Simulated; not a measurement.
# PbSe (Fm-3m): dielectric-dependent hybrid calculation in Python

Computed with the Python package of the program. The levels of theory stand in the script.

### Step 1. Starting point

It takes space group Fm-3m (No. 225, cubic). Conventional cell: a = 6.121 Å, b = 6.121 Å, c = 6.121 Å, α = 90.00°, β = 90.00°, γ = 90.00°. Pb (site symmetry m-3m) has 6 Se at 3.06 Å as nearest neighbours. Se (site symmetry m-3m) is surrounded by 6 Pb at 3.06 Å.

The script holds or builds the structure itself.

### Step 2. The script

run_ddh.py reads:

```python
"""A hybrid whose exact exchange is one over the dielectric constant of PbSe."""

import dft
import numpy as np


def count_gap(report):
    # lowest empty less highest filled band, counting bands; zero where they overlap
    return max(report.get("gap_by_band_count_ev") or 0.0, 0.0)

vectors = np.array([
    [0.0, 3.06065, 3.06065],
    [3.06065, 0.0, 3.06065],
    [3.06065, 3.06065, 0.0],
])
cell = (
    dft.Lattice.of(vectors)
    .atom("Pb", (0.0, 0.0, 0.0))
    .atom("Se", (0.5, 0.5, 0.5))
)

calculation = cell.calculation()
calculation = calculation.basis(550)
calculation = calculation.kpoints(4, 4, 4, center="gamma").occupations("fixed")
calculation = calculation.band_table()
semilocal = calculation.functional("pbesol").run(threads=1).report
hybrid = calculation.functional(exchange="pbesol", correlation="pbesol", exact_fraction="inverse_dielectric").run(threads=1).report
alpha = hybrid["hybrid"]["exact_exchange_fraction"]
print(f"fraction of exact exchange {alpha:.4f}, so eps_inf = {1 / alpha:.2f} on this mesh")
print(f"gap by band count: {count_gap(semilocal):.3f} eV semilocal, {count_gap(hybrid):.3f} eV hybrid")
```

### Step 3. The input behind the calls

The package turns the script's settings into the engine's input (first run):

```yaml
crystal:
  lattice:
    - [0.0, 3.06065, 3.06065]
    - [3.06065, 0.0, 3.06065]
    - [3.06065, 3.06065, 0.0]
  atoms:
    - { symbol: Pb, position: [0.0, 0.0, 0.0] }
    - { symbol: Se, position: [0.5, 0.5, 0.5] }
basis:
  ecutwfc: 550.0
kpoints:
  mp_grid:
    grid: [4, 4, 4]
    shift: [0.0, 0.0, 0.0]
hamiltonian:
  xc: pbesol
scf:
  occupations:
    method: fixed
output:
  eigenvalues: true
```

### Step 4. Running it

Run with:

```console
> python run_ddh.py
```

Q: Estimate wall time and peak memory on 1 thread of Arm Neoverse V2, shared host.

About 67 s, with a peak of 1.3 GiB.
